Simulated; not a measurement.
**KFeO2: a trial structure relaxed**

Aim: relax a trial structure of KFeO2 and see where it ends.

Program: an electronic-structure code. Level of theory: DFT PBE, scalar-relativistic, plane waves, PAW. These are calculated values, not measurements.

**1. The structure to begin with**

It takes space group P6/mmm (No. 191, hexagonal). Conventional cell: a = 4.175 Å, b = 4.175 Å, c = 5.216 Å, α = 90.00°, β = 90.00°, γ = 120.00°. K (site symmetry 6/mmm) has 2 Fe at 2.61 Å as nearest neighbours. Fe (site symmetry 6/mmm) is surrounded by 6 O at 2.41 Å and 2 K at 2.61 Å. Around O (site symmetry -6m2) lie 3 O at 2.41 Å and 3 Fe at 2.41 Å.

Coordinates:

```xyz
4
Lattice="4.1755 0.0000 0.0000 -2.0877 3.6161 0.0000 0.0000 0.0000 5.2162" Properties=species:S:1:pos:R:3 pbc="T T T"
K     0.0000    0.0000    2.6081
Fe    0.0000    0.0000    0.0000
O     0.0000    2.4107    0.0000
O     2.0877    1.2054    0.0000
```

A structure generator made this guess: random cell by space group and Wyckoff sites (P6/mmm, No. 191). The dimensions are guesses.

**2. Probe: one point on a coarse mesh**

input.yaml reads:

```yaml
crystal:
  lattice:
    - [4.17548643, 0.0, 0.0]
    - [-2.08774322, 3.61607732, 0.0]
    - [0.0, 0.0, 5.21619696]
  atoms:
    - { symbol: K, position: [0.0, 0.0, 0.5] }
    - { symbol: Fe, position: [0.0, 0.0, 0.0], spin: 4.0 }
    - { symbol: O, position: [0.33333333, 0.66666667, 0.0] }
    - { symbol: O, position: [0.66666667, 0.33333333, 0.0] }
basis:
  ecutwfc: 420
kpoints:
  mp_grid: { grid: [6, 6, 4] }
hamiltonian:
  xc: pbe
scf:
  occupations: { method: gaussian, width: 0.1 }
  lower_state_search: "off"
output:
  forces: true
  stress: true
  eigenvalues: true
  populations: true
magnetization:
  spin_polarized: true
```

On the command line:

```console
dft run input.yaml --threads 1 --pin off --max-ram 2560MiB --backend cpu --events-out ev --progress --plain --runs-dir out
```

Standard output (excerpt; [...] marks lines left out):

```text
Warning: RAYON_NUM_THREADS=1 ignored (pool sized by the plan → 1); use --threads N
[...]
Pseudopotentials: kind: paw
Pseudopotential: K, paw, valence charge 9, recommended cutoff 420 eV (normal), K.paw
Pseudopotential: Fe, paw, valence charge 16, recommended cutoff 420 eV (normal), Fe.paw
Pseudopotential: O, paw, valence charge 6, recommended cutoff 420 eV (normal), O.paw
Functional definition: PBE
[...]
Crystal: 4 atoms, lattice volume = 78.759 Å³
Basis set: ecut = 420 eV, 1523 PW (Γ), exchange–correlation on 60×60×72 points (8 copies of the dense FFT grid, shifted against one another)
Bands: 25, of which v1, the nominal top of the filled ones, is band 19 counted from 1 (18 counted from 0)
Symmetry: 24 space group operations
[...]
Fermi energy:    5.125503 eV
[...]
--- Forces (eV/Å), atoms counted from 1 ---
  atom   1  K      0.00000000    -0.00000000     0.00000000
  atom   2  Fe     0.00000000    -0.00000000     0.00000000
  atom   3  O      0.00000000    -0.00000000     0.00000000
  atom   4  O     -0.00000000     0.00000000     0.00000000
[...]
--- Stress (GPa, compression-positive) ---
      -18.962554       0.000000       0.000000
        0.000000     -18.962554       0.000000
        0.000000       0.000000       9.168146
  P = ⅓ Tr σ = -9.5857 GPa (-95.857 kbar)
--- Band table (eV; the first three rows and the last of 42) ---
[... band rows left out ...]
[...]
--- Löwdin populations: 4 sites ---
  site symbol       q [e]    m [muB]
     0      K      8.2144     0.0075
     1     Fe     15.0123     3.3658
     2      O      6.7625    -0.1208
     3      O      6.7625    -0.1208
  spilling = 0.006712 (of n_electrons = 37.000000)
```

Wall time 11 s (1 thread of Intel Xeon Platinum 8259CL at 2.50GHz (Skylake/Cascade Lake), shared host); peak memory 0.43 GiB.

Site by site:

| atom | moment in the atom's sphere (μB) | Löwdin electrons |
| --- | --- | --- |
| K1 | -0.01 | 8.21 |
| Fe2 | 3.21 | 15.01 |
| O3 | -0.14 | 6.76 |
| O4 | -0.14 | 6.76 |

The Löwdin counts miss 0.25 of the 37 electrons, which the atomic orbitals do not span, so they are no charges.

The probe gives pressure -9.6 GPa, largest force 0.00 eV/Å, gap on this mesh none (metal). A cheap, loose relaxation comes first.

**3. Coarse relaxation**

input.yaml: that of step 2 with these lines changed.

```diff
@@ -26 +26,6 @@
   spin_polarized: true
+relax:
+  adjacent_minimum: "off"
+  f_tol: 0.04
+  max_steps: 70
+  cell: { stress_tol: 0.4 }
```

On the command line:

```console
dft run input.yaml --threads 1 --pin off --max-ram 2560MiB --backend cpu --events-out ev --progress --plain --runs-dir out
```

Standard output:

```text
Warning: RAYON_NUM_THREADS=1 ignored (pool sized by the plan → 1); use --threads N
Engine: dft, x86_64-unknown-linux-gnu
Pseudopotentials: kind: paw
Pseudopotential: K, paw, valence charge 9, recommended cutoff 420 eV (normal), K.paw
Pseudopotential: Fe, paw, valence charge 16, recommended cutoff 420 eV (normal), Fe.paw
Pseudopotential: O, paw, valence charge 6, recommended cutoff 420 eV (normal), O.paw
Functional definition: PBE
  parameter kappa = 0.804
  parameter beta = 0.06672455060314922
  exchange = pbe_x(kappa = kappa, mu = beta*pi^2/3)
  correlation = pbe_c(beta = beta)
Crystal: 4 atoms, lattice volume = 78.759 Å³
Basis set: ecut = 420 eV, 1523 PW (Γ), exchange–correlation on 60×60×72 points (8 copies of the dense FFT grid, shifted against one another)
Bands: 25, of which v1, the nominal top of the filled ones, is band 19 counted from 1 (18 counted from 0)
Symmetry: 24 space group operations
Space group: P6/mmm (ITA 191), of the structure as read, at distance tolerance 4.3e-5 Å
Magnetic group: BNS 191.233 (UNI 1463), of the structure as read, at distance tolerance 4.3e-5 Å
k-points: 21 of 144
Non-local potential: K, projectors of the file, l = 0: 3, l = 1: 2, l = 2: 2
Non-local potential: Fe, projectors of the file, l = 0: 3, l = 1: 2, l = 2: 3, l = 3: 1
Non-local potential: O, projectors of the file, l = 0: 2, l = 1: 2, l = 2: 1
PAW form: soft (Blöchl's): semilocal exchange-correlation on the pseudo side does not see the compensation charge
PAW one-centre angular grid: K, 110 points (default); XC on 64 Gauss nodes
PAW one-centre angular grid: Fe, 590 points (default); XC on 64 Gauss nodes
PAW one-centre angular grid: O, 110 points (default); XC on 64 Gauss nodes
Initial density: superposition of atomic densities (chi_scale 0.1, normalization cell, long waves kept (reshape's long-wave potential 0.06 eV rms))
Starting moments: Σ|m| = 4 μB on 1 of 4 sites
Initial wavefunctions: pseudopotential atomic-orbital guess
Functional: x = pbe(κ = 0.804, μ = 0.2195149727645171), c = pbe(β = 0.06672455060314922)
SCF iter   1: F=—  HF=-7162.651137 eV  |F-HF|=—  |Δ(HF+E_count)|=         —  Δρ=3.59e-1 (↑1.29e-1 ↓3.59e-1)  dr2=1.82e2  dr2_m=1.64e1  M=0.397 μB ∫|m|=0.452 μB  β_m=0.30  ethr=3.10e-3  ⟨swp⟩=6.4  Hψ=4714  notcnv=0
preconditioner: auto → Kerker (q_TF=auto, 2.406 Å⁻¹)  [metal: Δε(μ)=0.025 eV  Ē_g=10.884 eV  σ=0.100 eV  W_gap=0.14  n_scr=20 (ndim 8)  ℏωp=21.7 eV  f_vac=0.104  D(μ)=2.47/eV (n_scr^D=20)]
spin=Collinear: Kerker preconditioning applied to the charge; magnetization (m = ρ↑ − ρ↓) channel mixes plain (no charge-response kernel on spin).
SCF iter   2: F=—  HF=-7159.582633 eV  |F-HF|=—  |Δ(HF+E_count)|=    3.07e0  Δρ=2.42e-1 (↑2.42e-1 ↓1.46e-1)  dr2=1.07e2  dr2_m=2.22e0  M=3.168 μB ∫|m|=3.329 μB  β_m=0.30  ethr=3.10e-3  ⟨swp⟩=4.8  Hψ=3369  notcnv=0  defer=60
SCF iter   3: F=—  HF=-7147.944226 eV  |F-HF|=—  |Δ(HF+E_count)|=    1.16e1  Δρ=6.09e-2 (↑3.97e-2 ↓6.09e-2)  dr2=6.54e0  dr2_m=1.90e-1  M=3.615 μB ∫|m|=4.197 μB  β_m=0.30  ethr=3.10e-3  ⟨swp⟩=3.8  Hψ=2794  notcnv=0  defer=62
SCF iter   4: F=—  HF=-7147.564228 eV  |F-HF|=—  |Δ(HF+E_count)|=   3.80e-1  Δρ=4.17e-2 (↑2.20e-2 ↓4.17e-2)  dr2=2.15e0  dr2_m=3.86e-1  M=3.053 μB ∫|m|=3.493 μB  β_m=0.30  ethr=3.10e-3  ⟨swp⟩=2.5  Hψ=2365  notcnv=0  defer=65
Mixer restart at iter 4: flushing history
spin-set hold released at iteration 4 (the charge has settled, or the pull on large starting moments outlasts its swing): the magnetisation degrees of freedom join the quasi-Newton model from the next iteration; the mixer history was flushed
SCF iter   5: F=—  HF=-7147.582500 eV  |F-HF|=—  |Δ(HF+E_count)|=   1.83e-2  Δρ=3.57e-2 (↑1.79e-2 ↓3.57e-2)  dr2=1.91e0  dr2_m=1.01e-1  M=3.456 μB ∫|m|=4.062 μB  β_m=0.25  ethr=3.10e-3  ⟨swp⟩=2.4  Hψ=1694  notcnv=0  defer=68
SCF iter   6: F=—  HF=-7147.483538 eV  |F-HF|=—  |Δ(HF+E_count)|=   9.90e-2  Δρ=2.16e-2 (↑1.31e-2 ↓2.16e-2)  dr2=3.86e-1  dr2_m=1.27e-1  M=3.124 μB ∫|m|=3.709 μB  β_m=0.06  ethr=3.10e-3  ⟨swp⟩=2.1  Hψ=1521  notcnv=0  defer=55
SCF iter   7: F=—  HF=-7147.494948 eV  |F-HF|=—  |Δ(HF+E_count)|=   1.14e-2  Δρ=1.68e-2 (↑1.10e-2 ↓1.68e-2)  dr2=2.45e-1  dr2_m=7.25e-2  M=3.187 μB ∫|m|=3.773 μB  β_m=0.14  ethr=1.04e-3  ⟨swp⟩=2.0  Hψ=1168  notcnv=0  defer=55
SCF iter   8: F=—  HF=-7147.526691 eV  |F-HF|=—  |Δ(HF+E_count)|=   3.17e-2  Δρ=1.03e-2 (↑9.75e-3 ↓1.03e-2)  dr2=1.59e-1  dr2_m=3.74e-2  M=3.141 μB ∫|m|=3.773 μB  β_m=0.26  ethr=6.62e-4  ⟨swp⟩=2.0  Hψ=1209  notcnv=0  defer=57
SCF iter   9: F=—  HF=-7147.505977 eV  |F-HF|=—  |Δ(HF+E_count)|=   2.07e-2  Δρ=9.19e-3 (↑1.81e-3 ↓9.19e-3)  dr2=1.89e-2  dr2_m=1.49e-2  M=3.112 μB ∫|m|=3.824 μB  β_m=0.64  ethr=4.30e-4  ⟨swp⟩=2.6  Hψ=1974  notcnv=0  defer=61
SCF iter  10: F=—  HF=-7147.516516 eV  |F-HF|=—  |Δ(HF+E_count)|=   1.05e-2  Δρ=6.51e-3 (↑1.42e-3 ↓6.51e-3)  dr2=9.95e-3  dr2_m=7.74e-3  M=3.115 μB ∫|m|=3.824 μB  β_m=0.82  ethr=5.10e-5  ⟨swp⟩=1.1  Hψ=1301  notcnv=0  defer=61
SCF iter  11: F=—  HF=-7147.527779 eV  |F-HF|=—  |Δ(HF+E_count)|=   1.13e-2  Δρ=2.38e-3 (↑7.61e-4 ↓2.38e-3)  dr2=1.33e-3  dr2_m=1.18e-3  M=3.125 μB ∫|m|=3.818 μB  β_m=0.91  ethr=2.69e-5  ⟨swp⟩=2.1  Hψ=1641  notcnv=0  defer=62
SCF iter  12: F=—  HF=-7147.529008 eV  |F-HF|=—  |Δ(HF+E_count)|=   1.23e-3  Δρ=1.66e-3 (↑5.38e-4 ↓1.66e-3)  dr2=8.77e-4  dr2_m=5.55e-4  M=3.132 μB ∫|m|=3.818 μB  β_m=0.96  ethr=3.59e-6  ⟨swp⟩=2.4  Hψ=1500  notcnv=0  defer=62
SCF iter  13: F=—  HF=-7147.529567 eV  |F-HF|=—  |Δ(HF+E_count)|=   5.59e-4  Δρ=4.39e-4 (↑1.40e-4 ↓4.39e-4)  dr2=1.15e-4  dr2_m=2.78e-5  M=3.137 μB ∫|m|=3.811 μB  β_m=0.98  ethr=2.37e-6  ⟨swp⟩=2.1  Hψ=1460  notcnv=0  defer=62
SCF iter  14: F=—  HF=-7147.529557 eV  |F-HF|=—  |Δ(HF+E_count)|=   9.39e-6  Δρ=1.06e-4 (↑5.99e-5 ↓1.06e-4)  dr2=1.20e-5  dr2_m=2.20e-6  M=3.137 μB ∫|m|=3.808 μB  β_m=0.98  ethr=3.12e-7  ⟨swp⟩=2.1  Hψ=1710  notcnv=0  defer=62
SCF iter  15: F=—  HF=-7147.529571 eV  |F-HF|=—  |Δ(HF+E_count)|=   1.43e-5  Δρ=7.12e-5 (↑3.02e-5 ↓7.12e-5)  dr2=9.99e-6  dr2_m=4.14e-7  M=3.136 μB ∫|m|=3.807 μB  β_m=0.99  ethr=3.25e-8  ⟨swp⟩=2.2  Hψ=1341  notcnv=0  defer=62
SCF iter  16: F=—  HF=-7147.529571 eV  |F-HF|=—  |Δ(HF+E_count)|=   1.28e-7  Δρ=3.96e-5 (↑1.78e-5 ↓3.96e-5)  dr2=3.55e-6  dr2_m=1.55e-7  M=3.137 μB ∫|m|=3.808 μB  β_m=1.00  ethr=2.70e-8  ⟨swp⟩=2.0  Hψ=1062  notcnv=0  defer=63
SCF iter  17: F=—  HF=-7147.529571 eV  |F-HF|=—  |Δ(HF+E_count)|=   8.02e-8  Δρ=2.89e-5 (↑1.04e-5 ↓2.89e-5)  dr2=1.38e-6  dr2_m=1.07e-7  M=3.137 μB ∫|m|=3.808 μB  β_m=1.00  ethr=9.61e-9  ⟨swp⟩=1.3  Hψ=982  notcnv=0  defer=63
SCF iter  18: F=—  HF=-7147.529571 eV  |F-HF|=—  |Δ(HF+E_count)|=   7.08e-8  Δρ=2.03e-5 (↑7.74e-6 ↓2.03e-5)  dr2=5.99e-7  dr2_m=3.37e-8  M=3.137 μB ∫|m|=3.808 μB  β_m=0.90  ethr=3.73e-9  ⟨swp⟩=1.7  Hψ=1013  notcnv=0  defer=63
iter 19 did not close the SCF: its close was put off until two iterations running show no level that it waits for move by more than its bar (scf_convergence_deferred on its scf_iter line)
SCF iter  19: F=-7147.529571 eV  HF=-7147.529571 eV  |F-HF|=2.05e-8  |Δ(HF+E_count)|=   3.26e-8  Δρ=4.09e-6 (↑1.88e-6 ↓4.09e-6)  dr2=2.78e-8  dr2_m=1.13e-9  M=3.136 μB ∫|m|=3.808 μB  β_m=0.95  ethr=2.70e-10  ⟨swp⟩=7.5  Hψ=4743  notcnv=0
iter 20 did not close the SCF: its close was put off until two iterations running show no level that it waits for move by more than its bar (scf_convergence_deferred on its scf_iter line)
SCF iter  20: F=-7147.529571 eV  HF=-7147.529571 eV  |F-HF|=4.18e-10  |Δ(HF+E_count)|=  4.91e-10  Δρ=7.99e-7 (↑5.04e-7 ↓7.99e-7)  dr2=8.70e-10  dr2_m=7.31e-11  M=3.136 μB ∫|m|=3.808 μB  β_m=0.93  ethr=7.53e-11  ⟨swp⟩=2.0  Hψ=2603  notcnv=0
SCF iter  21: F=-7147.529571 eV  HF=-7147.529571 eV  |F-HF|=5.46e-12  |Δ(HF+E_count)|=  2.36e-10  Δρ=2.32e-7 (↑7.44e-8 ↓2.32e-7)  dr2=4.70e-11  dr2_m=6.45e-12  M=3.136 μB ∫|m|=3.808 μB  ethr=2.35e-12  ⟨swp⟩=1.0  Hψ=2472  notcnv=0
SCF 1 converged in 21 iterations: F = -7147.529571 eV  dr2 = 4.70e-11
relax step   1: F+E_penalty+E_count = -7147.52957145 eV  Δ(F+E_penalty+E_count) = +0.000e0 eV  max|allowed force component| = 1.249e-16 eV/Å  Δτ_max = 0.0000 Å  P = -9.586 GPa  Ω = 78.759 Å³  (21 SCF iters, dr2 threshold 1.00e-7 eV, accepted)
[... from here on, the SCF cycles and remarks between the steps are left out ...]
relax step   2: F+E_penalty+E_count = -7148.43670003 eV  Δ(F+E_penalty+E_count) = -9.071e-1 eV  max|allowed force component| = 7.864e-17 eV/Å  Δτ_max = 0.0000 Å  P = -7.369 GPa  Ω = 73.151 Å³  energy of the carried Pulay correction = +1.086e-2 eV  (11 SCF iters, dr2 threshold 4.00e-7 eV, accepted)
relax step   3: F+E_penalty+E_count = -7148.96986186 eV  Δ(F+E_penalty+E_count) = -5.332e-1 eV  max|allowed force component| = 3.331e-16 eV/Å  Δτ_max = 0.0000 Å  P = -2.149 GPa  Ω = 67.025 Å³  energy of the carried Pulay correction = +2.404e-2 eV  (11 SCF iters, dr2 threshold 4.00e-7 eV, accepted)
relax step   4: F+E_penalty+E_count = -7149.08049427 eV  Δ(F+E_penalty+E_count) = -1.106e-1 eV  max|allowed force component| = 1.110e-16 eV/Å  Δτ_max = 0.0000 Å  P = +1.036 GPa  Ω = 64.690 Å³  energy of the carried Pulay correction = +2.879e-2 eV  (13 SCF iters, dr2 threshold 4.00e-7 eV, accepted)
relax step   5: F+E_penalty+E_count = -7149.08481009 eV  Δ(F+E_penalty+E_count) = -4.316e-3 eV  max|allowed force component| = 1.573e-16 eV/Å  Δτ_max = 0.0000 Å  P = +0.372 GPa  Ω = 65.976 Å³  energy of the carried Pulay correction = +2.541e-2 eV  (12 SCF iters, dr2 threshold 4.00e-7 eV, accepted)
relax step   6: F+E_penalty+E_count = -7149.08391567 eV  Δ(F+E_penalty+E_count) = +8.944e-4 eV  max|allowed force component| = 8.789e-17 eV/Å  Δτ_max = 0.0000 Å  P = -0.062 GPa  Ω = 66.627 Å³  energy of the carried Pulay correction = +2.374e-2 eV  (9 SCF iters, dr2 threshold 4.00e-7 eV, accepted)
relax step   7: F+E_penalty+E_count = -7149.09567998 eV  Δ(F+E_penalty+E_count) = -1.176e-2 eV  max|allowed force component| = 9.714e-17 eV/Å  Δτ_max = 0.0000 Å  P = +0.140 GPa  Ω = 66.627 Å³  stress off target by 1.06e0 GPa  SCF on the basis re-selected at this cell (its energy is not comparable with the rows above)  (9 SCF iters)
relax step   8: F+E_penalty+E_count = -7149.09798325 eV  Δ(F+E_penalty+E_count) = -2.303e-3 eV  max|allowed force component| = 2.174e-16 eV/Å  Δτ_max = 0.0000 Å  P = +0.028 GPa  Ω = 67.089 Å³  energy of the carried Pulay correction = -1.319e-3 eV  (10 SCF iters, dr2 threshold 4.00e-7 eV, accepted)
relax step   9: F+E_penalty+E_count = -7149.09959623 eV  Δ(F+E_penalty+E_count) = -1.613e-3 eV  max|allowed force component| = 1.295e-16 eV/Å  Δτ_max = 0.0000 Å  P = +0.064 GPa  Ω = 67.089 Å³  stress off target by 4.59e-1 GPa  SCF on the basis re-selected at this cell (its energy is not comparable with the rows above)  (8 SCF iters)
relax step  10: F+E_penalty+E_count = -7149.09956321 eV  Δ(F+E_penalty+E_count) = +3.303e-5 eV  max|allowed force component| = 3.284e-16 eV/Å  Δτ_max = 0.0000 Å  P = +0.022 GPa  Ω = 67.380 Å³  energy of the carried Pulay correction = -8.399e-4 eV  (8 SCF iters, dr2 threshold 4.00e-7 eV, accepted)
relax step  11: F+E_penalty+E_count = -7149.10048216 eV  Δ(F+E_penalty+E_count) = -9.190e-4 eV  max|allowed force component| = 2.359e-16 eV/Å  Δτ_max = 0.0000 Å  P = +0.031 GPa  Ω = 67.380 Å³  stress off target by 7.55e-2 GPa  SCF on the basis re-selected at this cell (its energy is not comparable with the rows above)  (7 SCF iters)
basis re-selected at this cell: Δ(F+E_penalty+E_count) = -9.190e-4 eV, ΔP = +0.010 GPa vs the last step (what re-selecting the basis moved, of the pressure what is left beyond the Pulay correction that the steps carried, after the strain that the cell walked since its last selection, with what the two solves' SCF thresholds leave and, on support functions, any second-order correction that the steps lacked; it is no measure of the basis error at this ecutwfc). This SCF's stress stands 7.55e-2 GPa from its target on what of the cell is left free (relax.cell.stress_tol is 4.00e-1 GPa) and its largest allowed force component is 2.36e-16 eV/Å (relax.f_tol is 4.00e-2 eV/Å): within both
SCF converged after 7 iterations
Magnetization: 2.9581 μB (19.9790 up, 17.0210 down)
Absolute magnetization: 3.2667 μB (∫|ρ↑−ρ↓|, with the PAW one-centre terms)
Spin contamination: 0.1482 ħ² per cell (⟨S²⟩ above its minimum at these occupations)
Per-site moments (μB) at R_I (Å): [(0.0003190826373955099, 1.2060125882495474), (2.7282849868997974, 0.8687300783686038), (-0.017094177632041935, 0.8687300783686036), (-0.017094177632041737, 0.8687300783686036)]
Free energy (F): -7149.100482 eV
Harris-Foulkes:  -7149.100482 eV  (|F-HF|=8.32e-8)
Internal energy: -7149.090584 eV  (E = F + TS)
E sigma→0 (E₀):  -7149.095533 eV
Entropy (-TS):   -0.009898 eV (-2.474 meV/atom)
Fermi energy:    7.953507 eV
--- Per-component energies (eV) ---
  E_band       = -498.912727
  E_kinetic    = 941.724569
  E_local      = -5389.831630  (includes V_loc(G=0)·N_el)
  E_nonlocal   = 333.849862
  E_hartree    = 2257.035236
  E_xc         = -396.839135
  E_vxc        = -499.884041  (∫ρ·V_xc dr)
  E_paw        = -2463.903349  (= ΣΔE_a)
  E_vpaw       = -398.846355  (= ΣTr[D̂ρ^β])
  E_aug_tail   = 0.005193  (compensation charges beyond the density's cutoff)
  E_ewald      = -2431.131332
  E_smearing   = -0.009898  (= −TS)
  E_closure    = 0.000000  (closes the sum)
  Σ components = -7149.100482   (vs F -7149.100482, Δ=0.00e0)
--- Forces (eV/Å), atoms counted from 1 ---
  atom   1  K     -0.00000000    -0.00000000     0.00000000
  atom   2  Fe    -0.00000000     0.00000000     0.00000000
  atom   3  O     -0.00000000    -0.00000000     0.00000000
  atom   4  O      0.00000000     0.00000000     0.00000000
  max |Σ_I F_I| component: 1.85e-17 eV/Å
--- Stress (GPa, compression-positive) ---
        0.009431      -0.000000       0.000000
       -0.000000       0.009431       0.000000
        0.000000       0.000000       0.075519
  P = ⅓ Tr σ = 0.0315 GPa (0.315 kbar)
--- Band table (eV; the first three rows and the last of 42) ---
  k-point 0 ↑: bands = ["-81.6094", "-47.7604", "-47.7604", "-47.3906", "-24.7361", "-12.1161", "-8.1660", "-8.0305", "-8.0305", "-7.8772", "0.9925", "0.9925", "2.8264", "4.5971", "4.5971", "4.8446", "6.3355", "6.3355", "6.5457", "7.0861", "7.6844", "7.6844", "10.8812", "12.5533", "12.5533"]
  k-point 1 ↑: bands = ["-81.6094", "-47.7604", "-47.7604", "-47.3906", "-24.7357", "-12.1221", "-8.1584", "-8.0306", "-8.0306", "-7.8772", "0.9933", "0.9933", "2.6236", "4.6069", "4.6069", "5.1269", "6.3273", "6.3273", "6.5425", "7.3727", "7.6851", "7.6851", "10.7558", "12.2447", "12.5247"]
  k-point 2 ↑: bands = ["-81.6094", "-47.7604", "-47.7604", "-47.3906", "-24.7353", "-12.1280", "-8.1509", "-8.0308", "-8.0308", "-7.8771", "0.9939", "0.9939", "2.4589", "4.6168", "4.6168", "5.3634", "6.3191", "6.3191", "6.5391", "7.6857", "7.6857", "7.7547", "10.5171", "11.7876", "12.4967"]
  k-point 20 ↓: bands = ["-78.2446", "-44.4403", "-44.4403", "-44.1792", "-24.6616", "-10.2517", "-10.2517", "-8.3808", "-8.3808", "-8.0888", "0.6158", "4.3857", "4.3857", "4.4267", "4.4267", "7.1656", "8.2139", "8.6184", "8.6184", "8.8275", "8.8275", "10.7692", "11.1048", "11.1048", "11.6743"]
--- Relaxed structure (8 steps of the walk, 8 accepted, 3 SCFs on fresh bases) ---
  F+E_penalty+E_count = -7149.10048216 eV   max|allowed force component| = 2.359e-16 eV/Å   (the final SCF, on the basis selected at the relaxed cell)
  cell:  # Å, volume = 67.3801 Å³
    - [3.647720324358095, 2.5218767759358024e-9, 0.0]
    - [-1.8238601643630565, 3.1590184655339852, 0.0]
    - [0.0, 0.0, 5.847333761209928]
  atoms:
    - { symbol: K, position: [-1.9107738313144468e-34, 1.1248442899114467e-34, 0.49999999999999994] }
    - { symbol: Fe, position: [-3.6472925084698295e-34, -2.88631437949447e-34, 0.0] }
    - { symbol: O, position: [0.33333333333333326, 0.6666666666666665, 0.0] }
    - { symbol: O, position: [0.6666666666666666, 0.3333333333333333, 0.0] }
--- Löwdin populations: 4 sites ---
  site symbol       q [e]    m [muB]
     0      K      8.3520     0.0453
     1     Fe     15.0313     2.8767
     2      O      6.6990     0.0156
     3      O      6.6990     0.0156
  spilling = 0.005908 (of n_electrons = 37.000000)
```

Wall time 87 s (1 thread of Intel Xeon Platinum 8259CL at 2.50GHz (Skylake/Cascade Lake), shared host); peak memory 0.45 GiB.

Step by step:

```csv
step,energy from step 1 (eV/cell),largest force component (eV/Å),pressure (GPa),volume (Å³)
1,0.0000,0.0000,-9.59,78.76
2,-0.9071,0.0000,-7.37,73.15
3,-1.4403,0.0000,-2.15,67.02
4,-1.5509,0.0000,1.04,64.69
5,-1.5552,0.0000,0.37,65.98
6,-1.5543,0.0000,-0.06,66.63
7,-1.5661,0.0000,0.14,66.63
8,-1.5684,0.0000,0.03,67.09
9,-1.5700,0.0000,0.06,67.09
10,-1.5700,0.0000,0.02,67.38
11,-1.5709,0.0000,0.03,67.38
```

Step 1 is the start. Steps 7, 9, 11 each repeat the geometry before them on a plane-wave basis chosen anew, so the energy can jump there without any move. The walk judges its steps with a correction for the finite basis (Pulay term) that this column leaves out, so accepted steps can climb here and lower ones be refused.

|  | before | after | change |
| --- | --- | --- | --- |
| a (Å) | 4.175 | 3.648 | -12.6 % |
| b (Å) | 4.175 | 3.648 | -12.6 % |
| c (Å) | 5.216 | 5.847 | +12.1 % |
| volume (Å³/atom) | 19.69 | 16.85 | -14.4 % |
| shortest distance (Å) | 2.411 | 2.106 | -12.6 % |
| space group (0.01 Å) | P6/mmm | P6/mmm | same |

The run keeps the 24 symmetry operations of the start, so it could not have lowered the symmetry.

Site by site:

| atom | moment in the atom's sphere (μB) | Löwdin electrons |
| --- | --- | --- |
| K1 | 0.00 | 8.35 |
| Fe2 | 2.73 | 15.03 |
| O3 | -0.02 | 6.70 |
| O4 | -0.02 | 6.70 |

The Löwdin counts miss 0.22 of the 37 electrons, which the atomic orbitals do not span, so they are no charges.

[end of part 1 of 3]
